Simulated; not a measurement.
# AlH3SNCl: an energy map over bond length N1–Al2 and dihedral H5–N1–Al2–S3

A grid of calculations on AlClH₃NS, SMILES [NH2][Al]([SH])[Cl], to see where the energy is lowest and how it rises around there.

The runs use an electronic-structure code; RKS PBE-D4/def2-TZVP.

### 1 The starting structure

SMILES `[NH2][Al]([SH])[Cl]`, 7 atoms, charge 0, spin multiplicity 1.

Atoms are counted from 1 here; the program's logs count them from 0.

Bond lengths: N1–Al2 1.773 Å, N1–H5 1.021 Å, N1–H6 1.022 Å, Al2–S3 2.193 Å, Al2–Cl4 2.113 Å, S3–H7 1.364 Å. Angles: Al2–N1–H5 126.2°, Al2–N1–H6 123.5°, H5–N1–H6 110.3°, N1–Al2–S3 123.3°, N1–Al2–Cl4 118.9°, S3–Al2–Cl4 117.8°, Al2–S3–H7 92.7°.

Coordinates:

```csv
atom,x (Å),y (Å),z (Å)
N1,-0.6020,1.0538,0.1397
Al2,-0.1904,-0.6143,-0.2992
S3,1.7592,-1.5243,0.1254
Cl4,-1.6428,-1.8013,-1.2711
H5,0.0100,1.7233,0.6092
H6,-1.5113,1.4797,-0.0522
H7,2.2384,-0.3848,0.7025
```

This geometry comes from a loose relaxation at PBE in a small basis, which is not shown.

### 2 Geometry optimisation

Contents of input.yaml:

```yaml
crystal:
  periodic: [false, false, false]
  atoms:
    - { symbol: "N", position_ang: [-0.602033, 1.053791, 0.139651] }
    - { symbol: Al, position_ang: [-0.190393, -0.614334, -0.29916] }
    - { symbol: S, position_ang: [1.759189, -1.524303, 0.125412] }
    - { symbol: Cl, position_ang: [-1.642752, -1.801322, -1.271051] }
    - { symbol: H, position_ang: [0.010013, 1.723336, 0.609223] }
    - { symbol: H, position_ang: [-1.511326, 1.479661, -0.052184] }
    - { symbol: H, position_ang: [2.238402, -0.384828, 0.702508] }
basis:
  gaussian: { orbitals: def2-TZVP }
hamiltonian:
  xc: pbe
  dispersion: d4
output:
  forces: true
relax:
  f_tol: 0.003
  max_steps: 120
```

The run is started by

```
dft run input.yaml --threads 1 --pin off --max-ram 2560MiB --backend cpu --events-out ev --progress --plain --runs-dir out
```

Log (excerpt; [...] marks lines left out):

```text
Warning: RAYON_NUM_THREADS=1 ignored (pool sized by the plan → 1); use --threads N
[...]
Functional definition: PBE
[...]
1063 factors; their error is unknown
[...]
mean field -31484.46451550 eV, -1157.0327300081 hartree, gradient 3.1e-5 eV, S^2 0.000000; 0 other end points of the search recorded, 0 dependent functions left out
[...]
reference -31484.46455496 eV, -1157.0327314581 hartree; 28, 28 occupied and 132, 132 virtual orbitals, 1063 factors
relax step   1: F+E_penalty+E_count = -31484.63143284 eV  Δ(F+E_penalty+E_count) = +0.000e0 eV  max|allowed force component| = 2.453e-1 eV/Å  Δτ_max = 0.0000 Å  (30 SCF iters, accepted)
[...]
relax step   5: F+E_penalty+E_count = -31484.63604698 eV  Δ(F+E_penalty+E_count) = -1.673e-5 eV  max|allowed force component| = 1.024e-2 eV/Å  Δτ_max = 0.0030 Å  (23 SCF iters, accepted)
[...]
relax step   6: F+E_penalty+E_count = -31484.63604931 eV  Δ(F+E_penalty+E_count) = -2.338e-6 eV  max|allowed force component| = 5.628e-4 eV/Å  Δτ_max = 0.0010 Å  (22 SCF iters, accepted)
1063 factors; their error is unknown
[...]
mean field -31484.46837274 eV, -1157.0328717592 hartree, gradient 1.2e-5 eV, S^2 0.000000; 1 other end points of the search recorded, 0 dependent functions left out
[...]
reference -31484.46841216 eV, -1157.0328732076 hartree; 28, 28 occupied and 132, 132 virtual orbitals, 1063 factors
Total energy: -31484.63608873 eV, -1157.0390352079 hartree
Atom 0 at    -0.602452     1.054352     0.139433 Å, force    -0.000563    -0.000197    -0.000295 eV/Å
Atom 1 at    -0.188898    -0.608353    -0.294067 Å, force     0.000473    -0.000298     0.000213 eV/Å
Atom 2 at     1.755233    -1.520318     0.120614 Å, force    -0.000090     0.000223    -0.000366 eV/Å
Atom 3 at    -1.631602    -1.794847    -1.263437 Å, force    -0.000145     0.000024     0.000094 eV/Å
Atom 4 at     0.009270     1.715150     0.606502 Å, force     0.000091     0.000207     0.000212 eV/Å
Atom 5 at    -1.506306     1.474276    -0.054402 Å, force     0.000317     0.000119    -0.000073 eV/Å
Atom 6 at     2.225854    -0.388259     0.699756 Å, force    -0.000083    -0.000079     0.000216 eV/Å
Dipole moment:     0.061733     0.557790     0.221431 e Å
```

Run time: 43 s. Hardware: 1 thread of Intel Xeon Platinum 8259CL at 2.50GHz (Skylake/Cascade Lake), shared host; peak memory 0.2 GiB.

Energy and force along the way:

```csv
step,energy from step 1 (eV),largest force component (eV/Å)
1,0.0000,0.2453
2,-0.0039,0.1040
3,-0.0046,0.0253
4,-0.0046,0.0114
5,-0.0046,0.0102
6,-0.0046,0.0006
```

Bond lengths before and after, largest changes first:

```csv
bond,before (Å),after (Å),change (Å)
S3–H7,1.364,1.356,-0.008
Al2–Cl4,2.113,2.104,-0.008
N1–H5,1.021,1.014,-0.007
N1–H6,1.022,1.015,-0.007
N1–Al2,1.773,1.767,-0.006
Al2–S3,2.193,2.187,-0.006
```

### 3 Setting up the map

The axes are (1) bond length N1–Al2: 9 values from 1.520 to 2.474 Å; (2) dihedral H5–N1–Al2–S3: 9 values from −180 to 140 °, periodic.

Nothing else is relaxed (all other coordinates rigid). Energies count from the relaxed molecule at the same level. Points are written as (first, second).

Below, 3 of the grid's runs; all are launched alike.

### 4 Grid point (1.878 Å, 60°)

Contents of input.yaml:

```yaml
crystal:
  periodic: [false, false, false]
  atoms:
    - { symbol: "N", position_ang: [-0.602452, 1.054352, 0.139433] }
    - { symbol: Al, position_ang: [-0.163007, -0.712448, -0.321207] }
    - { symbol: S, position_ang: [0.419309, -2.235131, 1.136748] }
    - { symbol: Cl, position_ang: [-0.227811, -1.280949, -2.34641] }
    - { symbol: H, position_ang: [0.00927, 1.71515, 0.606502] }
    - { symbol: H, position_ang: [-1.506306, 1.474276, -0.054402] }
    - { symbol: H, position_ang: [0.29495, -1.370415, 2.17369] }
basis:
  gaussian: { orbitals: def2-TZVP }
hamiltonian:
  xc: pbe
  dispersion: d4
output:
  forces: true
```

The run is started by

```
dft run input.yaml --threads 1 --pin off --max-ram 2560MiB --backend cpu --events-out ev --progress --plain --runs-dir out
```

Log (excerpt; [...] marks lines left out):

```text
Warning: RAYON_NUM_THREADS=1 ignored (pool sized by the plan → 1); use --threads N
[...]
Functional definition: PBE
[...]
1063 factors; their error is unknown
[...]
mean field -31484.15101219 eV, -1157.0212089741 hartree, gradient 2.9e-5 eV, S^2 0.000000; 0 other end points of the search recorded, 0 dependent functions left out
[...]
reference -31484.15105182 eV, -1157.0212104302 hartree; 28, 28 occupied and 132, 132 virtual orbitals, 1063 factors
Total energy: -31484.31469144 eV, -1157.0272240755 hartree
Atom 0 at    -0.602452     1.054352     0.139433 Å, force     0.383045    -1.695230    -0.356469 eV/Å
Atom 1 at    -0.163007    -0.712448    -0.321207 Å, force    -0.415298     1.856796     0.453599 eV/Å
Atom 2 at     0.419309    -2.235131     1.136748 Å, force     0.080258     0.041330    -0.080523 eV/Å
Atom 3 at    -0.227811    -1.280949    -2.346410 Å, force    -0.063371    -0.099996     0.059644 eV/Å
Atom 4 at     0.009270     1.715150     0.606502 Å, force    -0.013737    -0.113751     0.101491 eV/Å
Atom 5 at    -1.506306     1.474276    -0.054402 Å, force     0.079802    -0.002342    -0.145387 eV/Å
Atom 6 at     0.294950    -1.370415     2.173690 Å, force    -0.050698     0.013194    -0.032356 eV/Å
Dipole moment:    -0.076597     0.382169     0.335372 e Å
```

It took 4.6 s on 1 thread of Intel Xeon Platinum 8259CL at 2.50GHz (Skylake/Cascade Lake), shared host; peak memory 0.2 GiB.

That is 0.32 eV from the zero.

### 5 The run at (1.759 Å, −180°)

Contents of input.yaml:

```yaml
crystal:
  periodic: [false, false, false]
  atoms:
    - { symbol: "N", position_ang: [-0.602452, 1.054352, 0.139433] }
    - { symbol: Al, position_ang: [-0.190853, -0.600494, -0.292018] }
    - { symbol: S, position_ang: [-1.568209, -1.967482, -1.30074] }
    - { symbol: Cl, position_ang: [1.727574, -1.326433, 0.178614] }
    - { symbol: H, position_ang: [0.00927, 1.71515, 0.606502] }
    - { symbol: H, position_ang: [-1.506306, 1.474276, -0.054402] }
    - { symbol: H, position_ang: [-2.552217, -1.03555, -1.341704] }
basis:
  gaussian: { orbitals: def2-TZVP }
hamiltonian:
  xc: pbe
  dispersion: d4
output:
  forces: true
```

The run is started by

```
dft run input.yaml --threads 1 --pin off --max-ram 2560MiB --backend cpu --events-out ev --progress --plain --runs-dir out
```

Log (excerpt; [...] marks lines left out):

```text
Warning: RAYON_NUM_THREADS=1 ignored (pool sized by the plan → 1); use --threads N
[...]
Functional definition: PBE
[...]
1063 factors; their error is unknown
[...]
mean field -31484.46506371 eV, -1157.0327501543 hartree, gradient 3.2e-5 eV, S^2 0.000000; 0 other end points of the search recorded, 0 dependent functions left out
[...]
reference -31484.46510309 eV, -1157.0327516016 hartree; 28, 28 occupied and 132, 132 virtual orbitals, 1063 factors
Total energy: -31484.63308210 eV, -1157.0389247164 hartree
Atom 0 at    -0.602452     1.054352     0.139433 Å, force    -0.178263     0.162417    -0.009747 eV/Å
Atom 1 at    -0.190853    -0.600494    -0.292018 Å, force     0.124201    -0.178117    -0.016173 eV/Å
Atom 2 at    -1.568209    -1.967482    -1.300740 Å, force    -0.004442     0.006931     0.001120 eV/Å
Atom 3 at     1.727574    -1.326433     0.178614 Å, force     0.006601    -0.014700    -0.002879 eV/Å
Atom 4 at     0.009270     1.715150     0.606502 Å, force     0.033960    -0.023815     0.004533 eV/Å
Atom 5 at    -1.506306     1.474276    -0.054402 Å, force     0.021530     0.049879     0.025695 eV/Å
Atom 6 at    -2.552217    -1.035550    -1.341704 Å, force    -0.003587    -0.002596    -0.002548 eV/Å
Dipole moment:    -0.336993     0.508386     0.052893 e Å
```

Run time: 5.1 s. Hardware: 1 thread of Intel Xeon Platinum 8259CL at 2.50GHz (Skylake/Cascade Lake), shared host; peak memory 0.19 GiB.

Energy on the map's scale: 0.0030 eV.

### 6 Point (2.116 Å, 140°)

Contents of input.yaml:

```yaml
crystal:
  periodic: [false, false, false]
  atoms:
    - { symbol: "N", position_ang: [-0.602452, 1.054352, 0.139433] }
    - { symbol: Al, position_ang: [-0.107316, -0.936355, -0.379584] }
    - { symbol: S, position_ang: [-1.490603, -2.618993, -0.18328] }
    - { symbol: Cl, position_ang: [1.816987, -1.342919, -1.128322] }
    - { symbol: H, position_ang: [0.00927, 1.71515, 0.606502] }
    - { symbol: H, position_ang: [-1.506306, 1.474276, -0.054402] }
    - { symbol: H, position_ang: [-2.476154, -1.824952, 0.303173] }
basis:
  gaussian: { orbitals: def2-TZVP }
hamiltonian:
  xc: pbe
  dispersion: d4
output:
  forces: true
```

The run is started by

```
dft run input.yaml --threads 1 --pin off --max-ram 2560MiB --backend cpu --events-out ev --progress --plain --runs-dir out
```

Log (excerpt; [...] marks lines left out):

```text
Warning: RAYON_NUM_THREADS=1 ignored (pool sized by the plan → 1); use --threads N
[...]
Functional definition: PBE
[...]
1063 factors; their error is unknown
[...]
mean field -31483.49686869 eV, -1156.9971696438 hartree, gradient 3.3e-5 eV, S^2 0.000000; 0 other end points of the search recorded, 0 dependent functions left out
[...]
reference -31483.49690842 eV, -1156.9971711038 hartree; 28, 28 occupied and 132, 132 virtual orbitals, 1063 factors
Total energy: -31483.65463892 eV, -1157.0029675928 hartree
Atom 0 at    -0.602452     1.054352     0.139433 Å, force     0.633440    -3.240855    -0.864234 eV/Å
Atom 1 at    -0.107316    -0.936355    -0.379584 Å, force    -0.748505     3.440383     0.868207 eV/Å
Atom 2 at    -1.490603    -2.618993    -0.183280 Å, force     0.045096     0.170622    -0.081936 eV/Å
Atom 3 at     1.816987    -1.342919    -1.128322 Å, force    -0.118661     0.027851     0.127700 eV/Å
Atom 4 at     0.009270     1.715150     0.606502 Å, force     0.229718    -0.180130    -0.114087 eV/Å
Atom 5 at    -1.506306     1.474276    -0.054402 Å, force    -0.056659    -0.232310     0.024686 eV/Å
Atom 6 at    -2.476154    -1.824952     0.303173 Å, force     0.015572     0.014439     0.039664 eV/Å
Dipole moment:    -0.293149     0.189943     0.137157 e Å
```

It took 4.8 s on 1 thread of Intel Xeon Platinum 8259CL at 2.50GHz (Skylake/Cascade Lake), shared host; peak memory 0.19 GiB.

Energy on the map's scale: 0.98 eV.

### 7 All points together

79 points were computed, 2 more follow by symmetry. Energies in eV, from the relaxed molecule at the same level:

```
dihedral H5–N1–Al2–S3 (°) ↓, bond length N1–Al2 (Å) →  1.520  1.639  1.759  1.878  1.997  2.116  2.236  2.355  2.474
                                                  140   1.30   0.38   0.12   0.23   0.55   0.98   1.46   1.94   2.41
                                                  100   1.51   0.57   0.29   0.38   0.69   1.10   1.56   2.03   2.49
                                                   60   1.43   0.50   0.22   0.32   0.63   1.05   1.52   1.99   2.46
                                                   20   1.20   0.29   0.03   0.16   0.49   0.92   1.41   1.90   2.37
                                                  −20   1.19   0.29   0.03   0.16   0.49   0.92   1.41   1.90   2.37
                                                  −60   1.42   0.50   0.22   0.32   0.63   1.05   1.52   1.99   2.46
                                                 −100   1.51   0.57   0.29   0.38   0.69   1.10   1.56   2.03   2.49
                                                 −140   1.30   0.38   0.12   0.23   0.55   0.98   1.46   1.94   2.41
                                                 −180   1.16   0.25   0.00   0.13   0.46   0.90   1.39   1.88   2.36
```

On the same grid, largest force on an atom (eV/Å):

```
dihedral H5–N1–Al2–S3 (°) ↓, bond length N1–Al2 (Å) →  1.520  1.639  1.759  1.878  1.997  2.116  2.236  2.355  2.474
                                                  140   11.2    4.2    0.3    2.0    3.1    3.6    3.7    3.6    3.5
                                                  100   11.1    4.3    0.4    1.9    3.1    3.6    3.7    3.6    3.4
                                                   60   11.1    4.2    0.4    2.0    3.1    3.6    3.7    3.6    3.4
                                                   20   11.2    4.2    0.2    2.0    3.1    3.6    3.8    3.6    3.5
                                                  −20   11.2    4.2    0.2    2.0    3.1    3.6    3.8    3.6    3.5
                                                  −60   11.1    4.2    0.4    2.0    3.1    3.6    3.7    3.6    3.4
                                                 −100   11.1    4.3    0.4    1.9    3.1    3.6    3.7    3.6    3.4
                                                 −140   11.2    4.2    0.3    2.0    3.1    3.6    3.7    3.6    3.5
                                                 −180   11.2    4.2    0.2    2.0    3.2    3.7    3.8    3.7    3.5
```

Energy (eV) at eleven even steps along the easiest path on the interpolated surface, from its minimum near (1.759 Å, −180°): 0.00, 0.02, 0.09, 0.17, 0.26, 0.29, 0.27, 0.19, 0.12, 0.03, 0.00.

### 8 Results

| quantity | value |
| --- | --- |
| lowest point | (1.759 Å, −180°), 0.0030 eV |
| highest computed point | (2.474 Å, −100°), 2.49 eV above the lowest |
| largest force on an atom (eV/Å) | 0.2 at (1.759 Å, −20°) to 11.2 at (1.520 Å, −180°); 0.2 at the lowest point |
| time for the whole task | 7.9 min on 1 thread, shared host |

The lowest computed point is at (1.759 Å, −180°), 0.0030 eV from the relaxed molecule at the same level; the map holds 2 wells of about this depth. The grid is coarse, so the true minimum lies between grid points and may sit elsewhere than the lowest one. It is the only kind of minimum in the scanned range. The highest computed point, (2.474 Å, −100°), lies 2.49 eV above the lowest. On the interpolated surface the easiest way out of the lowest well to the well at (1.759 Å, −20°) passes a barrier of about 0.29 eV. Round the minimum the two coordinates are nearly uncoupled.
